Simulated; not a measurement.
# KZnH: a trial structure relaxed, part 3 of 3

Where does this trial cell of KZnH go when cell and atoms are let free?

DFT PBE, scalar-relativistic, plane waves, PAW. The steps go on from the part before.

### Step 4. Relaxation on the finer mesh

The end of the coarse run is made exact in the group found at a tolerance of 0.06 Å and reduced to its primitive cell.

input.yaml reads:

```yaml
crystal:
  lattice:
    - [3.6870899338, 0.0, 0.0]
    - [-1.8435449669, 3.1931135487, 0.0]
    - [0.0, 0.0, 11.7410814316]
  atoms:
    - { symbol: K, position: [0.6666666667, 0.3333333333, 0.5] }
    - { symbol: K, position: [0.0, 0.0, 0.0] }
    - { symbol: Zn, position: [0.6666666667, 0.3333333333, 0.7711256488] }
    - { symbol: Zn, position: [0.6666666667, 0.3333333333, 0.2288743512] }
    - { symbol: H, position: [0.0, 0.0, 0.3410605171] }
    - { symbol: H, position: [0.0, 0.0, 0.6589394829] }
basis:
  ecutwfc: 420
kpoints:
  mp_grid: { grid: [12, 12, 4] }
hamiltonian:
  xc: pbe
scf:
  occupations: { method: gaussian, width: 0.02 }
output:
  forces: true
  stress: true
  eigenvalues: true
relax:
  adjacent_minimum: "off"
  f_tol: 0.01
  max_steps: 80
  cell: { stress_tol: 0.05 }
```

Command:

```sh
$ dft run input.yaml --threads 1 --pin off --max-ram 2560MiB --backend cpu --events-out ev --progress --plain --runs-dir out
```

Standard output:

```text
Warning: RAYON_NUM_THREADS=1 ignored (pool sized by the plan → 1); use --threads N
Engine: dft, x86_64-unknown-linux-gnu
Pseudopotentials: kind: paw
Pseudopotential: K, paw, valence charge 9, recommended cutoff 420 eV (normal), K.paw
Pseudopotential: Zn, paw, valence charge 12, recommended cutoff 420 eV (normal), Zn.paw
Pseudopotential: H, paw, valence charge 1, recommended cutoff 420 eV (normal), H.paw
Functional definition: PBE
  parameter kappa = 0.804
  parameter beta = 0.06672455060314922
  exchange = pbe_x(kappa = kappa, mu = beta*pi^2/3)
  correlation = pbe_c(beta = beta)
Crystal: 6 atoms, lattice volume = 138.231 Å³
Basis set: ecut = 420 eV, 2727 PW (Γ), exchange–correlation on 50×50×160 points (8 copies of the dense FFT grid, shifted against one another)
Bands: 28, of which v1, the nominal top of the filled ones, is band 22 counted from 1 (21 counted from 0)
Symmetry: 12 space group operations
Space group: P-6m2 (ITA 187), of the structure as read, at distance tolerance 5.2e-5 Å
k-points: 57 of 576 (time reversal used)
Non-local potential: K, projectors of the file, l = 0: 3, l = 1: 2, l = 2: 2
Non-local potential: Zn, projectors of the file, l = 0: 2, l = 1: 2, l = 2: 3, l = 3: 1
Non-local potential: H, projectors of the file, l = 0: 2, l = 1: 1
PAW form: soft (Blöchl's): semilocal exchange-correlation on the pseudo side does not see the compensation charge
PAW one-centre angular grid: K, 110 points (default); XC on 64 Gauss nodes
PAW one-centre angular grid: Zn, 590 points (default); XC on 64 Gauss nodes
PAW one-centre angular grid: H, 110 points (default); XC on 64 Gauss nodes
Initial density: superposition of atomic densities (neutral atoms: chi_scale 0, normalization atom), corrected by the library's trained network
Initial wavefunctions: pseudopotential atomic-orbital guess
Functional: x = pbe(κ = 0.804, μ = 0.2195149727645171), c = pbe(β = 0.06672455060314922)
SCF iter   1: F=—  HF=-9743.669458 eV  |F-HF|=—  |Δ(HF+E_count)|=         —  Δρ=3.20e-3  dr2=7.06e-2  ethr=1.77e-3  ⟨swp⟩=7.7  Hψ=7705  notcnv=0
preconditioner: auto → Resta (q_TF=auto, 2.254 Å⁻¹)  ε∞=4.3  [insulator: Δε(μ)=1.413 eV  Ē_g=11.056 eV  σ=0.020 eV  W_gap=1.00  n_scr=38 (ndim 8)  ℏωp=20.0 eV  f_vac=0.022  D(μ)=0.00/eV (n_scr^D=0)  ε∞_Penn≈4.3]
SCF iter   2: F=—  HF=-9743.656588 eV  |F-HF|=—  |Δ(HF+E_count)|=   1.29e-2  Δρ=2.02e-3  dr2=9.51e-3  ethr=1.60e-4  ⟨swp⟩=3.3  Hψ=3237  notcnv=0  defer=84
SCF iter   3: F=—  HF=-9743.654779 eV  |F-HF|=—  |Δ(HF+E_count)|=   1.81e-3  Δρ=1.11e-3  dr2=3.57e-3  ethr=2.16e-5  ⟨swp⟩=2.0  Hψ=2568  notcnv=0  defer=84
SCF iter   4: F=—  HF=-9743.654237 eV  |F-HF|=—  |Δ(HF+E_count)|=   5.42e-4  Δρ=6.42e-4  dr2=5.97e-4  ethr=8.12e-6  ⟨swp⟩=2.0  Hψ=2570  notcnv=0  defer=84
SCF iter   5: F=—  HF=-9743.654209 eV  |F-HF|=—  |Δ(HF+E_count)|=   2.82e-5  Δρ=1.85e-4  dr2=5.45e-5  ethr=1.36e-6  ⟨swp⟩=2.0  Hψ=2410  notcnv=0  defer=84
SCF iter   6: F=—  HF=-9743.654224 eV  |F-HF|=—  |Δ(HF+E_count)|=   1.47e-5  Δρ=3.70e-5  dr2=2.95e-6  ethr=1.24e-7  ⟨swp⟩=2.1  Hψ=2693  notcnv=0  defer=84
SCF iter   7: F=—  HF=-9743.654227 eV  |F-HF|=—  |Δ(HF+E_count)|=   3.08e-6  Δρ=1.07e-5  dr2=1.66e-7  ethr=6.70e-9  ⟨swp⟩=2.0  Hψ=2574  notcnv=0  defer=84
SCF iter   8: F=-9743.654227 eV  HF=-9743.654227 eV  |F-HF|=4.87e-9  |Δ(HF+E_count)|=   1.17e-7  Δρ=1.78e-6  dr2=7.53e-9  ethr=2.27e-10  ⟨swp⟩=9.2  Hψ=6830  notcnv=0
SCF 1 converged in 8 iterations: F = -9743.654227 eV  dr2 = 7.53e-9
relax step   1: F+E_penalty+E_count = -9743.65422686 eV  Δ(F+E_penalty+E_count) = +0.000e0 eV  max|allowed force component| = 1.911e-2 eV/Å  Δτ_max = 0.0000 Å  P = -0.020 GPa  Ω = 138.231 Å³  (8 SCF iters, dr2 threshold 1.00e-7 eV, accepted)
Crystal: 6 atoms, lattice volume = 137.973 Å³
Initial density: handed on by an earlier stage of this run
Initial wavefunctions: those handed on with the density
iter 1 solved again at ethr=1.89e-6 eV; its pass at ethr=3.10e-3 eV (dr2=8.32e-4 eV) is discarded
SCF iter   1: F=—  HF=-9743.654832 eV  |F-HF|=—  |Δ(HF+E_count)|=         —  Δρ=4.63e-4  dr2=7.96e-4  ethr=1.89e-6  ⟨swp⟩=2.3  Hψ=7966  notcnv=0
preconditioner: auto → Resta (q_TF=auto, 2.255 Å⁻¹)  ε∞=4.3  [insulator: Δε(μ)=1.373 eV  Ē_g=11.001 eV  σ=0.020 eV  W_gap=1.00  n_scr=38 (ndim 8)  ℏωp=20.0 eV  f_vac=0.023  D(μ)=0.00/eV (n_scr^D=0)  ε∞_Penn≈4.3]
SCF iter   2: F=—  HF=-9743.654685 eV  |F-HF|=—  |Δ(HF+E_count)|=   1.47e-4  Δρ=2.31e-4  dr2=1.62e-4  ethr=1.81e-6  ⟨swp⟩=1.5  Hψ=1641  notcnv=0
SCF iter   3: F=—  HF=-9743.654644 eV  |F-HF|=—  |Δ(HF+E_count)|=   4.14e-5  Δρ=9.33e-5  dr2=2.00e-5  ethr=3.67e-7  ⟨swp⟩=2.2  Hψ=2398  notcnv=0
SCF iter   4: F=—  HF=-9743.654621 eV  |F-HF|=—  |Δ(HF+E_count)|=   2.29e-5  Δρ=4.59e-5  dr2=2.37e-6  ethr=4.55e-8  ⟨swp⟩=2.0  Hψ=2393  notcnv=0
SCF iter   5: F=—  HF=-9743.654620 eV  |F-HF|=—  |Δ(HF+E_count)|=   9.41e-7  Δρ=1.38e-5  dr2=3.15e-7  ethr=5.38e-9  ⟨swp⟩=2.0  Hψ=2193  notcnv=0
SCF iter   6: F=—  HF=-9743.654620 eV  |F-HF|=—  |Δ(HF+E_count)|=   7.68e-8  Δρ=3.52e-6  dr2=2.64e-8  ethr=7.15e-10  ⟨swp⟩=2.6  Hψ=2301  notcnv=0
SCF iter   7: F=-9743.654620 eV  HF=-9743.654620 eV  |F-HF|=5.68e-10  |Δ(HF+E_count)|=   1.43e-8  Δρ=8.03e-7  dr2=1.04e-9  ethr=5.19e-11  ⟨swp⟩=4.3  Hψ=5086  notcnv=0
SCF 2 converged in 7 iterations: F = -9743.654620 eV  dr2 = 1.04e-9
relax step   2: F+E_penalty+E_count = -9743.65462017 eV  Δ(F+E_penalty+E_count) = -3.933e-4 eV  max|allowed force component| = 2.184e-3 eV/Å  Δτ_max = 0.0139 Å  P = +0.002 GPa  Ω = 137.973 Å³  energy of the carried Pulay correction = +7.048e-5 eV  (7 SCF iters, dr2 threshold 2.28e-8 eV, accepted)
Initial wavefunctions: pseudopotential atomic-orbital guess (no wavefunctions were taken with the density)
iter 1 solved again at ethr=1.20e-6 eV; its pass at ethr=3.10e-3 eV (dr2=5.27e-4 eV) is discarded
SCF iter   1: F=—  HF=-9743.654571 eV  |F-HF|=—  |Δ(HF+E_count)|=         —  Δρ=6.60e-6  dr2=2.69e-8  ethr=1.20e-6  ⟨swp⟩=2.2  Hψ=11133  notcnv=0
eigensolver tolerance schedule: the retry pair's looser diagonalisation over-reported the residual by 19560.12 of it (diagonalisation noise at an unbounded share of the residual, at the tolerance the schedule requests for it); recorded, not acted on — ethr = c·dr2/N_el stays at c = 1.0e-1
preconditioner: auto → Resta (q_TF=auto, 2.255 Å⁻¹)  ε∞=4.3  [insulator: Δε(μ)=1.369 eV  Ē_g=11.005 eV  σ=0.020 eV  W_gap=1.00  n_scr=38 (ndim 8)  ℏωp=20.0 eV  f_vac=0.023  D(μ)=0.00/eV (n_scr^D=0)  ε∞_Penn≈4.3]
SCF iter   2: F=—  HF=-9743.654555 eV  |F-HF|=—  |Δ(HF+E_count)|=   1.64e-5  Δρ=3.18e-6  dr2=6.58e-9  ethr=6.12e-11  ⟨swp⟩=3.0  Hψ=3942  notcnv=0
SCF iter   3: F=—  HF=-9743.654555 eV  |F-HF|=—  |Δ(HF+E_count)|=   4.84e-9  Δρ=1.75e-6  dr2=2.09e-9  ethr=1.50e-11  ⟨swp⟩=2.0  Hψ=2394  notcnv=0
SCF iter   4: F=—  HF=-9743.654555 eV  |F-HF|=—  |Δ(HF+E_count)|=   1.72e-9  Δρ=6.76e-7  dr2=3.79e-10  ethr=4.74e-12  ⟨swp⟩=2.0  Hψ=2775  notcnv=0
SCF iter   5: F=-9743.654555 eV  HF=-9743.654555 eV  |F-HF|=1.64e-11  |Δ(HF+E_count)|=  3.87e-10  Δρ=2.14e-7  dr2=5.96e-11  ethr=1.00e-12  ⟨swp⟩=2.1  Hψ=5847  notcnv=0
SCF 3 converged in 5 iterations: F = -9743.654555 eV  dr2 = 5.96e-11
relax step   3: F+E_penalty+E_count = -9743.65455465 eV  Δ(F+E_penalty+E_count) = +6.552e-5 eV  max|allowed force component| = 2.183e-3 eV/Å  Δτ_max = 0.0000 Å  P = +0.002 GPa  Ω = 137.973 Å³  stress off target by 4.87e-2 GPa  SCF on the basis re-selected at this cell (its energy is not comparable with the rows above)  (5 SCF iters)
basis re-selected at this cell: Δ(F+E_penalty+E_count) = +6.552e-5 eV, ΔP = -0.000 GPa vs the last step (what re-selecting the basis moved, of the pressure what is left beyond the Pulay correction that the steps carried, after the strain that the cell walked since its last selection, with what the two solves' SCF thresholds leave and, on support functions, any second-order correction that the steps lacked; it is no measure of the basis error at this ecutwfc). This SCF's stress stands 4.87e-2 GPa from its target on what of the cell is left free (relax.cell.stress_tol is 5.00e-2 GPa) and its largest allowed force component is 2.18e-3 eV/Å (relax.f_tol is 1.00e-2 eV/Å): within both
SCF converged after 5 iterations
Free energy (F): -9743.654555 eV
Harris-Foulkes:  -9743.654555 eV  (|F-HF|=1.64e-11)
Internal energy: -9743.654555 eV  (E = F + TS)
E sigma→0 (E₀):  -9743.654555 eV
Fermi energy:    4.222152 eV
--- Per-component energies (eV) ---
  E_band       = -264.568008
  E_kinetic    = 792.049461
  E_local      = -5250.776277  (includes V_loc(G=0)·N_el)
  E_nonlocal   = 1253.025502
  E_hartree    = 2120.076954
  E_xc         = -559.068197
  E_vxc        = -451.526489  (∫ρ·V_xc dr)
  E_paw        = -5217.025343  (= ΣΔE_a)
  E_vpaw       = -847.491561  (= ΣTr[D̂ρ^β])
  E_aug_tail   = -0.002739  (compensation charges beyond the density's cutoff)
  E_ewald      = -2881.933917
  E_smearing   = -0.000000  (= −TS)
  E_closure    = 0.000000  (closes the sum)
  Σ components = -9743.654555   (vs F -9743.654555, Δ=0.00e0)
--- Forces (eV/Å), atoms counted from 1 ---
  atom   1  K      0.00000000    -0.00000000     0.00000000
  atom   2  K      0.00000000     0.00000000    -0.00000000
  atom   3  Zn     0.00000000     0.00000000     0.00161456
  atom   4  Zn     0.00000000     0.00000000    -0.00161456
  atom   5  H     -0.00000000     0.00000000    -0.00218310
  atom   6  H      0.00000000     0.00000000     0.00218310
  max |Σ_I F_I| component: 2.93e-16 eV/Å
--- Stress (GPa, compression-positive) ---
       -0.021617       0.000000      -0.000000
        0.000000      -0.021617       0.000000
       -0.000000       0.000000       0.048745
  P = ⅓ Tr σ = 0.0018 GPa (0.018 kbar)
--- Band table (eV; the first three rows and the last of 57) ---
  k-point 0: bands = ["-27.2364", "-26.8641", "-10.6843", "-10.5517", "-10.5517", "-10.3722", "-10.1595", "-10.1595", "-2.2809", "-2.2738", "-2.1881", "-2.1881", "-2.1871", "-2.1871", "-2.1606", "-2.1606", "-2.1595", "-2.1595", "-1.4757", "-0.9935", "1.6779", "3.2270", "5.0428", "7.3340", "9.2394", "9.6199", "9.6199", "9.8265"]
  k-point 1: bands = ["-27.2364", "-26.8641", "-10.6842", "-10.5517", "-10.5517", "-10.3723", "-10.1595", "-10.1595", "-2.2798", "-2.2748", "-2.1881", "-2.1881", "-2.1871", "-2.1871", "-2.1605", "-2.1605", "-2.1596", "-2.1596", "-1.4250", "-1.0707", "1.8523", "2.9257", "5.4052", "6.9604", "9.4736", "9.6165", "9.6165", "9.8236"]
  k-point 2: bands = ["-27.2364", "-26.8641", "-10.6841", "-10.5517", "-10.5517", "-10.3724", "-10.1595", "-10.1595", "-2.2774", "-2.2770", "-2.1881", "-2.1881", "-2.1871", "-2.1871", "-2.1604", "-2.1604", "-2.1597", "-2.1597", "-1.3367", "-1.1842", "2.1709", "2.5125", "5.9667", "6.3880", "9.6132", "9.6132", "9.7142", "9.7850"]
  k-point 56: bands = ["-27.1697", "-26.7984", "-10.9058", "-10.8964", "-10.5702", "-10.5112", "-10.4956", "-10.2526", "-2.2606", "-2.2521", "-2.2200", "-2.2158", "-2.1991", "-2.1858", "-2.1753", "-2.1669", "-2.1505", "-2.1502", "1.9947", "2.0294", "2.7922", "2.9630", "5.2871", "5.2912", "6.6624", "6.7357", "7.0659", "7.4663"]
--- Relaxed structure (2 steps of the walk, 2 accepted, 1 SCFs on fresh bases) ---
  F+E_penalty+E_count = -9743.65455465 eV   max|allowed force component| = 2.183e-3 eV/Å   (the final SCF, on the basis selected at the relaxed cell)
  cell:  # Å, volume = 137.9728 Å³
    - [3.682543885511059, -2.5235637379367536e-19, 4.341876873044359e-20]
    - [-1.8412719427555295, 3.1891765554036304, -2.170938436522227e-20]
    - [1.3826169376868086e-19, -1.749335780844109e-33, 11.748085655807921]
  atoms:
    - { symbol: K, position: [0.6666666666666666, 0.3333333333333333, 0.5] }
    - { symbol: K, position: [-2.7755575615628914e-17, -4.582272928527387e-34, 3.2806687452209967e-35] }
    - { symbol: Zn, position: [0.6666666666666666, 0.3333333333333333, 0.7710063510511833] }
    - { symbol: Zn, position: [0.6666666666666666, 0.3333333333333333, 0.22899364894881674] }
    - { symbol: H, position: [-2.78254727976457e-17, 2.954602672562356e-33, 0.34224676735362575] }
    - { symbol: H, position: [-2.7685678433612122e-17, 2.954602672562356e-33, 0.6577532326463743] }
```

It took 70 s on 1 thread of Intel Xeon at 2.70GHz, shared host; peak memory 0.5 GiB.

Step by step:

```
step  E - E(step 1) (eV/cell)  largest force component (eV/Å)  pressure (GPa)  volume (Å³)
   1                   0.0000                          0.0191           -0.02       138.23
   2                  -0.0004                          0.0022            0.00       137.97
   3                  -0.0003                          0.0022            0.00       137.97
```

Step 1 is the start. Step 3 repeats the geometry before it on a plane-wave basis chosen anew for that cell, so its energy need not be comparable with the rows above.

|  | before | after | change |
| --- | --- | --- | --- |
| a (Å) | 3.687 | 3.683 | -0.1 % |
| b (Å) | 3.687 | 3.683 | -0.1 % |
| c (Å) | 11.741 | 11.748 | +0.1 % |
| volume (Å³/atom) | 23.04 | 23.00 | -0.2 % |
| shortest distance (Å) | 2.503 | 2.508 | +0.2 % |
| space group (0.01 Å) | P-6m2 | P-6m2 | same |

The run keeps the 12 symmetry operations of the start, so it could not have lowered the symmetry.

### Step 5. Results

This closing draws on all 3 parts. Changes of volume or cell count from the first structure of part 1.

```
                                                              quantity                                                                        value
                                symmetry at the end (tolerance 0.02 Å)                                                  space group P-6m2 (No. 187)
                                                     conventional cell  a = 3.683 Å, b = 3.683 Å, c = 11.748 Å, α = 90.00°, β = 90.00°, γ = 120.00°
                                                                volume                                                                23.00 Å³/atom
energy over the elements (uncorrected; H, N, O, F and Cl as molecules)                                                                +0.29 eV/atom
                                                       gap on the mesh                                                                      1.37 eV
```

In words: The space group P-6m2 (No. 187) is kept, and the volume per atom grows by 24.5 % from the first guess. The formation energy is positive, so the separate elements lie lower. No finished test with a distortion of lower symmetry is shown, so the end may be a saddle point.
